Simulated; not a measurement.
# SnGeTe3: one candidate of a structure search, part 2 of 4

Where does this trial cell of SnGeTe3 go when cell and atoms are let free?

DFT PBE, scalar-relativistic, plane waves, PAW. Earlier steps stand in the parts before.

## 3. Coarse relaxation

The input, input.yaml:

```yaml
crystal:
  lattice:
    - [3.39639103, -3.76261052, 0.0]
    - [3.39639103, 3.76261052, 0.0]
    - [0.0, 0.0, 4.7844815]
  atoms:
    - { symbol: Sn, position: [0.0, 0.0, 0.0] }
    - { symbol: Ge, position: [0.5, 0.5, 0.5] }
    - { symbol: Te, position: [0.0, 0.0, 0.5] }
    - { symbol: Te, position: [0.0, 0.5, 0.0] }
    - { symbol: Te, position: [0.5, 0.0, 0.0] }
basis:
  ecutwfc: 420
kpoints:
  mp_grid: { grid: [4, 4, 4] }
hamiltonian:
  xc: pbe
scf:
  occupations: { method: gaussian, width: 0.1 }
  lower_state_search: "off"
output:
  forces: true
  stress: true
  eigenvalues: true
relax:
  adjacent_minimum: "off"
  f_tol: 0.04
  max_steps: 70
  cell: { stress_tol: 0.4 }
```

Launch:

```bash
$ dft run input.yaml --threads 1 --pin off --max-ram 2560MiB --backend cpu --events-out ev --progress --plain --runs-dir out
```

Standard output:

```text
Warning: RAYON_NUM_THREADS=1 ignored (pool sized by the plan → 1); use --threads N
Engine: dft, x86_64-unknown-linux-gnu
Pseudopotentials: kind: paw
Pseudopotential: Sn, paw, valence charge 14, recommended cutoff 420 eV (normal), Sn.paw
Pseudopotential: Ge, paw, valence charge 14, recommended cutoff 420 eV (normal), Ge.paw
Pseudopotential: Te, paw, valence charge 16, recommended cutoff 420 eV (normal), Te.paw
Functional definition: PBE
  parameter kappa = 0.804
  parameter beta = 0.06672455060314922
  exchange = pbe_x(kappa = kappa, mu = beta*pi^2/3)
  correlation = pbe_c(beta = beta)
Crystal: 5 atoms, lattice volume = 122.285 Å³
Basis set: ecut = 420 eV, 2381 PW (Γ), exchange–correlation on 72×72×64 points (8 copies of the dense FFT grid, shifted against one another)
Bands: 46, of which v1, the nominal top of the filled ones, is band 38 counted from 1 (37 counted from 0)
Symmetry: 8 space group operations
Space group: Cmmm (ITA 65), of the structure as read, at distance tolerance 5.0e-5 Å
k-points: 21 of 64
Non-local potential: Sn, projectors of the file, l = 0: 2, l = 1: 2, l = 2: 2, l = 3: 2
Non-local potential: Ge, projectors of the file, l = 0: 2, l = 1: 2, l = 2: 3, l = 3: 1
Non-local potential: Te, projectors of the file, l = 0: 2, l = 1: 2, l = 2: 2, l = 3: 2
PAW form: soft (Blöchl's): semilocal exchange-correlation on the pseudo side does not see the compensation charge
PAW one-centre angular grid: Sn, 590 points (default); XC on 64 Gauss nodes
PAW one-centre angular grid: Ge, 590 points (default); XC on 64 Gauss nodes
PAW one-centre angular grid: Te, 590 points (default); XC on 64 Gauss nodes
Initial density: superposition of atomic densities (neutral atoms: chi_scale 0, normalization atom), corrected by the library's trained network
Initial wavefunctions: pseudopotential atomic-orbital guess
Functional: x = pbe(κ = 0.804, μ = 0.2195149727645171), c = pbe(β = 0.06672455060314922)
SCF iter   1: F=—  HF=-31251.120353 eV  |F-HF|=—  |Δ(HF+E_count)|=         —  Δρ=2.95e-3  dr2=3.39e-2  ethr=1.77e-3  ⟨swp⟩=8.5  Hψ=4254  notcnv=0
preconditioner: auto → Kerker (q_TF=auto, 2.520 Å⁻¹)  [metal: Δε(μ)=0.012 eV  Ē_g=9.432 eV  σ=0.100 eV  W_gap=0.07  n_scr=30 (ndim 8)  ℏωp=17.1 eV  f_vac=0.000  D(μ)=4.36/eV (n_scr^D=30)]
SCF iter   2: F=—  HF=-31251.117039 eV  |F-HF|=—  |Δ(HF+E_count)|=   3.31e-3  Δρ=1.69e-3  dr2=1.13e-2  ethr=4.46e-5  ⟨swp⟩=1.9  Hψ=1262  notcnv=0  defer=1
SCF iter   3: F=—  HF=-31251.115316 eV  |F-HF|=—  |Δ(HF+E_count)|=   1.72e-3  Δρ=5.04e-4  dr2=4.43e-4  ethr=1.49e-5  ⟨swp⟩=2.0  Hψ=1382  notcnv=0  defer=1
SCF iter   4: F=—  HF=-31251.115146 eV  |F-HF|=—  |Δ(HF+E_count)|=   1.70e-4  Δρ=2.43e-4  dr2=1.12e-4  ethr=5.83e-7  ⟨swp⟩=2.0  Hψ=1397  notcnv=0  defer=1
SCF iter   5: F=—  HF=-31251.115146 eV  |F-HF|=—  |Δ(HF+E_count)|=   2.66e-9  Δρ=9.21e-5  dr2=2.27e-5  ethr=1.47e-7  ⟨swp⟩=2.0  Hψ=1346  notcnv=0  defer=1
SCF iter   6: F=—  HF=-31251.115127 eV  |F-HF|=—  |Δ(HF+E_count)|=   1.95e-5  Δρ=3.26e-5  dr2=3.00e-6  ethr=2.98e-8  ⟨swp⟩=2.0  Hψ=1402  notcnv=0  defer=1
SCF iter   7: F=—  HF=-31251.115126 eV  |F-HF|=—  |Δ(HF+E_count)|=   1.31e-7  Δρ=1.34e-5  dr2=4.21e-7  ethr=3.95e-9  ⟨swp⟩=2.0  Hψ=1400  notcnv=0  defer=1
SCF iter   8: F=-31251.115127 eV  HF=-31251.115127 eV  |F-HF|=4.46e-9  |Δ(HF+E_count)|=   8.18e-8  Δρ=4.60e-6  dr2=3.72e-8  ethr=1.32e-10  ⟨swp⟩=11.4  Hψ=4589  notcnv=0
SCF 1 converged in 8 iterations: F = -31251.115127 eV  dr2 = 3.72e-8
relax step   1: F+E_penalty+E_count = -31251.11512656 eV  Δ(F+E_penalty+E_count) = +0.000e0 eV  max|allowed force component| = 9.466e-30 eV/Å  Δτ_max = 0.0000 Å  P = +35.555 GPa  Ω = 122.285 Å³  (8 SCF iters, dr2 threshold 1.00e-7 eV, accepted)
Crystal: 5 atoms, lattice volume = 136.581 Å³
Basis set: ecut = 420 eV, 2667 PW (Γ), exchange–correlation on 72×72×64 points (8 copies of the dense FFT grid, shifted against one another)
Initial density: handed on by an earlier stage of this run
Initial wavefunctions: those handed on with the density
iter 1 solved again at ethr=3.39e-5 eV; its pass at ethr=3.10e-3 eV (dr2=2.57e-2 eV) is discarded
SCF iter   1: F=—  HF=-31253.656495 eV  |F-HF|=—  |Δ(HF+E_count)|=         —  Δρ=3.70e-3  dr2=2.66e-2  ethr=3.39e-5  ⟨swp⟩=1.3  Hψ=5458  notcnv=0
preconditioner: auto → Kerker (q_TF=auto, 2.474 Å⁻¹)  [metal: Δε(μ)=0.102 eV  Ē_g=8.897 eV  σ=0.100 eV  W_gap=0.48  n_scr=30 (ndim 8)  ℏωp=16.2 eV  f_vac=0.003  D(μ)=3.38/eV (n_scr^D=22)]
SCF iter   2: F=—  HF=-31253.654296 eV  |F-HF|=—  |Δ(HF+E_count)|=   2.20e-3  Δρ=2.26e-3  dr2=8.79e-3  ethr=3.39e-5  ⟨swp⟩=1.0  Hψ=966  notcnv=0
preconditioner: auto → Resta (q_TF=auto, 2.474 Å⁻¹)  ε∞=4.3  [insulator: Δε(μ)=0.113 eV  Ē_g=8.893 eV  σ=0.100 eV  W_gap=0.53  n_scr=30 (ndim 8)  ℏωp=16.2 eV  f_vac=0.002  D(μ)=3.26/eV (n_scr^D=22)  ε∞_Penn≈4.3]
SCF iter   3: F=—  HF=-31253.653329 eV  |F-HF|=—  |Δ(HF+E_count)|=   9.66e-4  Δρ=4.14e-4  dr2=2.21e-4  ethr=1.16e-5  ⟨swp⟩=2.0  Hψ=1173  notcnv=0
SCF iter   4: F=—  HF=-31253.653313 eV  |F-HF|=—  |Δ(HF+E_count)|=   1.63e-5  Δρ=1.77e-4  dr2=5.01e-5  ethr=2.91e-7  ⟨swp⟩=2.0  Hψ=1449  notcnv=0
SCF iter   5: F=—  HF=-31253.653312 eV  |F-HF|=—  |Δ(HF+E_count)|=   9.48e-7  Δρ=6.04e-5  dr2=6.33e-6  ethr=6.60e-8  ⟨swp⟩=2.0  Hψ=1421  notcnv=0
SCF iter   6: F=-31253.653316 eV  HF=-31253.653316 eV  |F-HF|=9.60e-8  |Δ(HF+E_count)|=   3.36e-6  Δρ=1.40e-5  dr2=3.67e-7  ethr=6.58e-10  ⟨swp⟩=5.9  Hψ=4826  notcnv=0
SCF 2 converged in 6 iterations: F = -31253.653316 eV  dr2 = 3.67e-7
relax step   2: F+E_penalty+E_count = -31253.65331563 eV  Δ(F+E_penalty+E_count) = -2.538e0 eV  max|allowed force component| = 9.466e-30 eV/Å  Δτ_max = 0.0000 Å  P = +20.110 GPa  Ω = 136.581 Å³  energy of the carried Pulay correction = -5.992e-3 eV  (6 SCF iters, dr2 threshold 5.00e-7 eV, accepted)
Crystal: 5 atoms, lattice volume = 152.245 Å³
Basis set: ecut = 420 eV, 2947 PW (Γ), exchange–correlation on 72×72×64 points (8 copies of the dense FFT grid, shifted against one another)
iter 1 solved again at ethr=5.15e-5 eV; its pass at ethr=3.10e-3 eV (dr2=3.92e-2 eV) is discarded
SCF iter   1: F=—  HF=-31255.144873 eV  |F-HF|=—  |Δ(HF+E_count)|=         —  Δρ=3.64e-3  dr2=3.97e-2  ethr=5.15e-5  ⟨swp⟩=1.4  Hψ=5498  notcnv=0
preconditioner: auto → Kerker (q_TF=auto, 2.430 Å⁻¹)  [metal: Δε(μ)=0.069 eV  Ē_g=8.412 eV  σ=0.100 eV  W_gap=0.36  n_scr=32 (ndim 8)  ℏωp=15.3 eV  f_vac=0.008  D(μ)=2.68/eV (n_scr^D=18)]
SCF iter   2: F=—  HF=-31255.139585 eV  |F-HF|=—  |Δ(HF+E_count)|=   5.29e-3  Δρ=1.98e-3  dr2=8.42e-3  ethr=5.15e-5  ⟨swp⟩=1.1  Hψ=968  notcnv=0
SCF iter   3: F=—  HF=-31255.138345 eV  |F-HF|=—  |Δ(HF+E_count)|=   1.24e-3  Δρ=6.39e-4  dr2=8.13e-4  ethr=1.11e-5  ⟨swp⟩=2.0  Hψ=1342  notcnv=0
SCF iter   4: F=—  HF=-31255.138214 eV  |F-HF|=—  |Δ(HF+E_count)|=   1.31e-4  Δρ=2.45e-4  dr2=1.72e-4  ethr=1.07e-6  ⟨swp⟩=2.0  Hψ=1448  notcnv=0
SCF iter   5: F=—  HF=-31255.138144 eV  |F-HF|=—  |Δ(HF+E_count)|=   6.93e-5  Δρ=9.19e-5  dr2=2.32e-5  ethr=2.26e-7  ⟨swp⟩=2.0  Hψ=1428  notcnv=0
SCF iter   6: F=—  HF=-31255.138149 eV  |F-HF|=—  |Δ(HF+E_count)|=   4.41e-6  Δρ=2.76e-5  dr2=1.90e-6  ethr=3.05e-8  ⟨swp⟩=2.0  Hψ=1231  notcnv=0
SCF iter   7: F=-31255.138150 eV  HF=-31255.138149 eV  |F-HF|=1.46e-7  |Δ(HF+E_count)|=   6.00e-7  Δρ=1.02e-5  dr2=2.75e-7  ethr=6.58e-10  ⟨swp⟩=7.7  Hψ=4132  notcnv=0
SCF 3 converged in 7 iterations: F = -31255.138150 eV  dr2 = 2.75e-7
relax step   3: F+E_penalty+E_count = -31255.13814964 eV  Δ(F+E_penalty+E_count) = -1.485e0 eV  max|allowed force component| = 8.141e-29 eV/Å  Δτ_max = 0.0000 Å  P = +9.716 GPa  Ω = 152.245 Å³  energy of the carried Pulay correction = -1.186e-2 eV  (7 SCF iters, dr2 threshold 5.00e-7 eV, accepted)
[... from here on, the SCF cycles and remarks between the steps are left out ...]
relax step   4: F+E_penalty+E_count = -31255.82909069 eV  Δ(F+E_penalty+E_count) = -6.909e-1 eV  max|allowed force component| = 4.702e-29 eV/Å  Δτ_max = 0.0000 Å  P = +2.859 GPa  Ω = 168.768 Å³  energy of the carried Pulay correction = -1.742e-2 eV  (6 SCF iters, dr2 threshold 5.00e-7 eV, accepted)
relax step   5: F+E_penalty+E_count = -31255.98343492 eV  Δ(F+E_penalty+E_count) = -1.543e-1 eV  max|allowed force component| = 8.677e-30 eV/Å  Δτ_max = 0.0000 Å  P = -0.131 GPa  Ω = 177.527 Å³  energy of the carried Pulay correction = -2.020e-2 eV  (6 SCF iters, dr2 threshold 5.00e-7 eV, accepted)
relax step   6: F+E_penalty+E_count = -31256.02170207 eV  Δ(F+E_penalty+E_count) = -3.827e-2 eV  max|allowed force component| = 6.626e-29 eV/Å  Δτ_max = 0.0000 Å  P = -0.842 GPa  Ω = 178.583 Å³  energy of the carried Pulay correction = -2.059e-2 eV  (6 SCF iters, dr2 threshold 5.00e-7 eV, accepted)
relax step   7: F+E_penalty+E_count = -31256.09384994 eV  Δ(F+E_penalty+E_count) = -7.215e-2 eV  max|allowed force component| = 5.680e-29 eV/Å  Δτ_max = 0.0000 Å  P = -0.742 GPa  Ω = 175.801 Å³  energy of the carried Pulay correction = -1.990e-2 eV  (7 SCF iters, dr2 threshold 5.00e-7 eV, accepted)
relax step   8: F+E_penalty+E_count = -31256.22772370 eV  Δ(F+E_penalty+E_count) = -1.339e-1 eV  max|allowed force component| = 9.624e-30 eV/Å  Δτ_max = 0.0000 Å  P = -0.166 GPa  Ω = 171.164 Å³  energy of the carried Pulay correction = -1.861e-2 eV  (6 SCF iters, dr2 threshold 5.00e-7 eV, accepted)
relax step   9: F+E_penalty+E_count = -31256.19009154 eV  Δ(F+E_penalty+E_count) = +3.763e-2 eV  max|allowed force component| = 1.041e-29 eV/Å  Δτ_max = 0.0000 Å  P = +0.317 GPa  Ω = 166.943 Å³  energy of the carried Pulay correction = -1.740e-2 eV  (6 SCF iters, dr2 threshold 5.00e-7 eV, rejected (line search))
relax step  10: F+E_penalty+E_count = -31256.24909615 eV  Δ(F+E_penalty+E_count) = -2.137e-2 eV  max|allowed force component| = 2.329e-29 eV/Å  Δτ_max = 0.0000 Å  P = -0.111 GPa  Ω = 169.948 Å³  energy of the carried Pulay correction = -1.827e-2 eV  (7 SCF iters, accepted)
relax step  11: F+E_penalty+E_count = -31256.25044622 eV  Δ(F+E_penalty+E_count) = -1.350e-3 eV  max|allowed force component| = 7.384e-29 eV/Å  Δτ_max = 0.0000 Å  P = -0.055 GPa  Ω = 169.561 Å³  energy of the carried Pulay correction = -1.816e-2 eV  (4 SCF iters, dr2 threshold 4.27e-7 eV, accepted)
relax step  12: F+E_penalty+E_count = -31256.66057923 eV  Δ(F+E_penalty+E_count) = -4.101e-1 eV  max|allowed force component| = 7.589e-29 eV/Å  Δτ_max = 0.0000 Å  P = +3.430 GPa  Ω = 169.561 Å³  stress off target by 6.64e0 GPa  SCF on the basis re-selected at this cell (its energy is not comparable with the rows above)  (8 SCF iters)
relax step  13: F+E_penalty+E_count = -31256.86844253 eV  Δ(F+E_penalty+E_count) = -2.079e-1 eV  max|allowed force component| = 2.205e-29 eV/Å  Δτ_max = 0.0000 Å  P = +2.382 GPa  Ω = 174.634 Å³  energy of the carried Pulay correction = -9.811e-4 eV  (6 SCF iters, dr2 threshold 5.00e-7 eV, accepted)
relax step  14: F+E_penalty+E_count = -31257.02474120 eV  Δ(F+E_penalty+E_count) = -1.563e-1 eV  max|allowed force component| = 7.952e-29 eV/Å  Δτ_max = 0.0000 Å  P = +1.043 GPa  Ω = 182.474 Å³  energy of the carried Pulay correction = -2.676e-3 eV  (6 SCF iters, dr2 threshold 5.00e-7 eV, accepted)
relax step  15: F+E_penalty+E_count = -31257.09275440 eV  Δ(F+E_penalty+E_count) = -6.801e-2 eV  max|allowed force component| = 3.029e-29 eV/Å  Δτ_max = 0.0000 Å  P = +0.270 GPa  Ω = 188.913 Å³  energy of the carried Pulay correction = -4.260e-3 eV  (6 SCF iters, dr2 threshold 5.00e-7 eV, accepted)
relax step  16: F+E_penalty+E_count = -31257.10685124 eV  Δ(F+E_penalty+E_count) = -1.410e-2 eV  max|allowed force component| = 2.848e-28 eV/Å  Δτ_max = 0.0000 Å  P = +0.368 GPa  Ω = 192.221 Å³  energy of the carried Pulay correction = -5.166e-3 eV  (6 SCF iters, dr2 threshold 5.00e-7 eV, accepted)
relax step  17: F+E_penalty+E_count = -31257.10938775 eV  Δ(F+E_penalty+E_count) = -2.537e-3 eV  max|allowed force component| = 3.787e-30 eV/Å  Δτ_max = 0.0000 Å  P = -0.136 GPa  Ω = 194.027 Å³  energy of the carried Pulay correction = -5.643e-3 eV  (5 SCF iters, dr2 threshold 5.00e-7 eV, accepted)
Basis set: ecut = 420 eV, 3777 PW (Γ), exchange–correlation on 90×90×80 points (8 copies of the dense FFT grid, shifted against one another)
iter 1 solved again at ethr=7.94e-7 eV; its pass at ethr=3.10e-3 eV (dr2=6.03e-4 eV) is discarded
SCF iter   1: F=—  HF=-31257.042770 eV  |F-HF|=—  |Δ(HF+E_count)|=         —  Δρ=1.51e-3  dr2=3.83e-4  ethr=7.94e-7  ⟨swp⟩=3.0  Hψ=6263  notcnv=0
preconditioner: auto → LDOS  [metal: Δε(μ)=0.004 eV  Ē_g=7.647 eV  σ=0.100 eV  W_gap=0.02  n_scr=38 (ndim 8)  ℏωp=13.6 eV  f_vac=0.111  D(μ)=3.65/eV (n_scr^D=20)  β→1.0]
SCF iter   2: F=—  HF=-31257.119804 eV  |F-HF|=—  |Δ(HF+E_count)|=   7.70e-2  Δρ=2.79e-4  dr2=5.71e-4  ethr=5.04e-7  ⟨swp⟩=2.2  Hψ=1550  notcnv=0
SCF iter   3: F=—  HF=-31257.118656 eV  |F-HF|=—  |Δ(HF+E_count)|=   1.15e-3  Δρ=1.62e-4  dr2=3.74e-5  ethr=5.04e-7  ⟨swp⟩=2.0  Hψ=1412  notcnv=0
SCF iter   4: F=—  HF=-31257.119684 eV  |F-HF|=—  |Δ(HF+E_count)|=   1.03e-3  Δρ=2.99e-5  dr2=1.60e-6  ethr=4.93e-8  ⟨swp⟩=2.0  Hψ=1450  notcnv=0
SCF iter   5: F=—  HF=-31257.119677 eV  |F-HF|=—  |Δ(HF+E_count)|=   7.78e-6  Δρ=1.27e-5  dr2=3.69e-7  ethr=2.10e-9  ⟨swp⟩=2.0  Hψ=1443  notcnv=0
SCF iter   6: F=—  HF=-31257.119678 eV  |F-HF|=—  |Δ(HF+E_count)|=   1.55e-6  Δρ=3.33e-6  dr2=2.26e-8  ethr=4.86e-10  ⟨swp⟩=2.0  Hψ=1439  notcnv=0
SCF iter   7: F=—  HF=-31257.119678 eV  |F-HF|=—  |Δ(HF+E_count)|=   1.41e-7  Δρ=1.04e-6  dr2=3.69e-9  ethr=2.97e-11  ⟨swp⟩=2.0  Hψ=1450  notcnv=0
SCF iter   8: F=-31257.119678 eV  HF=-31257.119678 eV  |F-HF|=1.67e-10  |Δ(HF+E_count)|=   6.09e-9  Δρ=2.56e-7  dr2=4.06e-10  ethr=4.21e-12  ⟨swp⟩=4.8  Hψ=3101  notcnv=0
SCF 18 converged in 8 iterations: F = -31257.119678 eV  dr2 = 4.06e-10
relax step  18: F+E_penalty+E_count = -31257.11967829 eV  Δ(F+E_penalty+E_count) = -1.029e-2 eV  max|allowed force component| = 1.010e-29 eV/Å  Δτ_max = 0.0000 Å  P = -0.066 GPa  Ω = 194.027 Å³  stress off target by 3.44e-1 GPa  SCF on the basis re-selected at this cell (its energy is not comparable with the rows above)  (8 SCF iters)
basis re-selected at this cell: Δ(F+E_penalty+E_count) = -1.029e-2 eV, ΔP = +0.071 GPa vs the last step (what re-selecting the basis moved, of the pressure what is left beyond the Pulay correction that the steps carried, after the strain that the cell walked since its last selection, with what the two solves' SCF thresholds leave and, on support functions, any second-order correction that the steps lacked; it is no measure of the basis error at this ecutwfc). The dense FFT grid was sized anew with the basis: this SCF ran on 45×45×40 points, the steps before it on 40×40×40, so part of this shift can come from that change (see relax.cell in the input reference). This SCF's stress stands 3.44e-1 GPa from its target on what of the cell is left free (relax.cell.stress_tol is 4.00e-1 GPa) and its largest allowed force component is 1.01e-29 eV/Å (relax.f_tol is 4.00e-2 eV/Å): within both
SCF converged after 8 iterations
Free energy (F): -31257.119678 eV
Harris-Foulkes:  -31257.119678 eV  (|F-HF|=1.67e-10)
Internal energy: -31257.101475 eV  (E = F + TS)
E sigma→0 (E₀):  -31257.110577 eV
Entropy (-TS):   -0.018203 eV (-3.641 meV/atom)
Fermi energy:    5.846148 eV
--- Per-component energies (eV) ---
  E_band       = -1245.168453
  E_kinetic    = 831.540444
  E_local      = -8617.215811  (includes V_loc(G=0)·N_el)
  E_nonlocal   = -551.214611
  E_hartree    = 4675.806833
  E_xc         = -827.368658
  E_vxc        = -467.415284  (∫ρ·V_xc dr)
  E_paw        = -20134.427363  (= ΣΔE_a)
  E_vpaw       = -1792.477526  (= ΣTr[D̂ρ^β])
  E_aug_tail   = -0.000273  (compensation charges beyond the density's cutoff)
  E_ewald      = -6634.222035
  E_smearing   = -0.018203  (= −TS)
  E_closure    = -0.000000  (closes the sum)
  Σ components = -31257.119678   (vs F -31257.119678, Δ=0.00e0)
--- Forces (eV/Å), atoms counted from 1 ---
  atom   1  Sn     0.00000000     0.00000000     0.00000000
  atom   2  Ge    -0.00000000     0.00000000     0.00000000
  atom   3  Te     0.00000000     0.00000000     0.00000000
  atom   4  Te     0.00000000     0.00000000     0.00000000
  atom   5  Te    -0.00000000     0.00000000     0.00000000
  max |Σ_I F_I| component: 1.26e-29 eV/Å
--- Stress (GPa, compression-positive) ---
       -0.343629       0.000000       0.000000
        0.000000       0.109160       0.000000
        0.000000       0.000000       0.036739
  P = ⅓ Tr σ = -0.0659 GPa (-0.659 kbar)
--- Band table (eV; the first three rows and the last of 21) ---
  k-point 0: bands = ["-30.7339", "-30.6774", "-30.6442", "-30.6411", "-30.6322", "-30.6215", "-30.6094", "-30.5968", "-30.5595", "-30.5494", "-30.5492", "-30.5454", "-30.5399", "-30.4876", "-30.4845", "-19.7830", "-19.7783", "-19.7465", "-19.7234", "-19.7216", "-15.6953", "-15.6783", "-15.6762", "-15.6629", "-15.6572", "-6.3262", "-4.9324", "-3.1031", "-1.5177", "0.4801", "0.5580", "1.5532", "1.8964", "2.3675", "4.1760", "4.3627", "4.8577", "5.9888", "6.5797", "6.8293", "9.3991", "9.7080", "9.9936", "10.2213", "10.4153", "10.7652"]
  k-point 1: bands = ["-30.7339", "-30.6774", "-30.6441", "-30.6411", "-30.6322", "-30.6215", "-30.6094", "-30.5969", "-30.5595", "-30.5495", "-30.5492", "-30.5454", "-30.5399", "-30.4876", "-30.4845", "-19.7830", "-19.7783", "-19.7465", "-19.7234", "-19.7216", "-15.6951", "-15.6783", "-15.6761", "-15.6632", "-15.6574", "-6.2359", "-5.0426", "-3.0991", "-1.4926", "-0.3704", "0.5913", "2.0449", "2.4522", "2.8124", "3.8634", "4.5508", "4.6064", "5.8589", "6.1866", "6.6750", "9.8927", "10.0909", "10.1385", "10.4868", "10.5969", "10.8832"]
  k-point 2: bands = ["-30.7339", "-30.6774", "-30.6439", "-30.6411", "-30.6322", "-30.6214", "-30.6094", "-30.5969", "-30.5594", "-30.5495", "-30.5492", "-30.5454", "-30.5399", "-30.4876", "-30.4845", "-19.7830", "-19.7783", "-19.7465", "-19.7234", "-19.7216", "-15.6950", "-15.6783", "-15.6761", "-15.6635", "-15.6576", "-6.1227", "-5.1785", "-3.0951", "-1.4310", "-0.8408", "0.6254", "2.2486", "2.5570", "3.4760", "3.5116", "4.2507", "5.2554", "5.7405", "6.5049", "6.5334", "7.6855", "9.8803", "10.5187", "11.0891", "11.3402", "11.5567"]
  k-point 20: bands = ["-30.7339", "-30.6773", "-30.6439", "-30.6410", "-30.6322", "-30.6215", "-30.6093", "-30.5969", "-30.5594", "-30.5495", "-30.5491", "-30.5454", "-30.5398", "-30.4875", "-30.4845", "-19.7830", "-19.7783", "-19.7465", "-19.7234", "-19.7216", "-15.6947", "-15.6784", "-15.6764", "-15.6636", "-15.6580", "-5.9186", "-5.1485", "-3.2205", "-2.3443", "-1.4436", "1.4446", "2.1452", "2.5603", "4.5272", "5.3507", "5.5198", "5.7903", "6.0660", "6.5880", "6.7981", "7.0383", "7.0510", "7.7358", "10.5136", "11.0671", "11.2702"]
--- Relaxed structure (16 steps of the walk, 15 accepted, 2 SCFs on fresh bases) ---
  F+E_penalty+E_count = -31257.11967829 eV   max|allowed force component| = 1.010e-29 eV/Å   (the final SCF, on the basis selected at the relaxed cell)
  cell:  # Å, volume = 194.0265 Å³
    - [2.9842147385407465, -5.436146421967136, 0.0]
    - [2.9842147385407465, 5.436146421967136, 0.0]
    - [0.0, 0.0, 5.980120592040129]
  atoms:
    - { symbol: Sn, position: [1.1580485386959912e-34, 3.038821088694461e-35, 0.0] }
    - { symbol: Ge, position: [0.5, 0.5, 0.49999999999999994] }
    - { symbol: Te, position: [6.840286014550767e-35, -1.7013782837146836e-35, 0.49999999999999994] }
    - { symbol: Te, position: [0.0, 0.5, 0.0] }
    - { symbol: Te, position: [0.5, 0.0, 0.0] }
```

Run time: 4.9 min. Hardware: 1 thread of Intel Xeon at 2.50GHz (Skylake/Cascade Lake), shared host; peak memory 0.56 GiB.

The steps of the relaxation:

| step | energy from step 1 (eV/cell) | largest force component (eV/Å) | pressure (GPa) | volume (Å³) |
| --- | --- | --- | --- | --- |
| 1 | 0.0000 | 0.0000 | 35.55 | 122.28 |
| 2 | -2.5382 | 0.0000 | 20.11 | 136.58 |
| 3 | -4.0230 | 0.0000 | 9.72 | 152.24 |
| 4 | -4.7140 | 0.0000 | 2.86 | 168.77 |
| 5 | -4.8683 | 0.0000 | -0.13 | 177.53 |
| 6 | -4.9066 | 0.0000 | -0.84 | 178.58 |
| 7 | -4.9787 | 0.0000 | -0.74 | 175.80 |
| 8 | -5.1126 | 0.0000 | -0.17 | 171.16 |
| 9 | -5.0750 | 0.0000 | 0.32 | 166.94 |
| 10 | -5.1340 | 0.0000 | -0.11 | 169.95 |
| 11 | -5.1353 | 0.0000 | -0.06 | 169.56 |
| 12 | -5.5455 | 0.0000 | 3.43 | 169.56 |
| 13 | -5.7533 | 0.0000 | 2.38 | 174.63 |
| 14 | -5.9096 | 0.0000 | 1.04 | 182.47 |
| 15 | -5.9776 | 0.0000 | 0.27 | 188.91 |
| 16 | -5.9917 | 0.0000 | 0.37 | 192.22 |
| 17 | -5.9943 | 0.0000 | -0.14 | 194.03 |
| 18 | -6.0046 | 0.0000 | -0.07 | 194.03 |

Step 1 is the start. Steps 12, 18 each repeat the geometry before them on a plane-wave basis chosen anew, so the energy can jump there without any move. Step 9 was tried and not accepted.

Lengths and angles in the start's conventional setting:

|  | before | after | change |
| --- | --- | --- | --- |
| a (Å) | 6.793 | 5.968 | -12.1 % |
| b (Å) | 7.525 | 10.872 | +44.5 % |
| c (Å) | 4.784 | 5.980 | +25.0 % |
| volume (Å³/atom) | 24.46 | 38.81 | +58.7 % |
| shortest distance (Å) | 2.392 | 2.984 | +24.7 % |
| space group (0.01 Å) | Cmmm | Cmmm | same |

The run keeps the 8 symmetry operations of the start, so it could not have lowered the symmetry.

(Continued in part 3 of 4.)
